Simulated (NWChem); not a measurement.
C₆H₄F₂; SMILES Fc1cccc(F)c1

```xyz
12

F      2.3385     0.0000    -0.9791
C      1.1896     0.0000    -0.3095
C      1.2136     0.0000     1.0808
C      0.0000     0.0000     1.7662
C     -1.2136     0.0000     1.0808
C     -1.1896     0.0000    -0.3095
F     -2.3385     0.0000    -0.9791
C      0.0000     0.0000    -1.0285
H      2.1721     0.0000     1.6015
H      0.0000     0.0000     2.8584
H     -2.1721     0.0000     1.6015
H      0.0000     0.0000    -2.1187
```
Atoms are numbered in this order, from 1.

All runs: NWChem. Pople sets run with spherical d functions. All runs use the structure optimised with PBE0/def2-SVP.

### Question
Order these by “orbital gap (eV)”, lowest first: B3LYP/STO-3G; B3LYP/def2-SVP; B3LYP/3-21G.

### Answer
B3LYP/def2-SVP (6.32), B3LYP/3-21G (6.47), B3LYP/STO-3G (6.72)
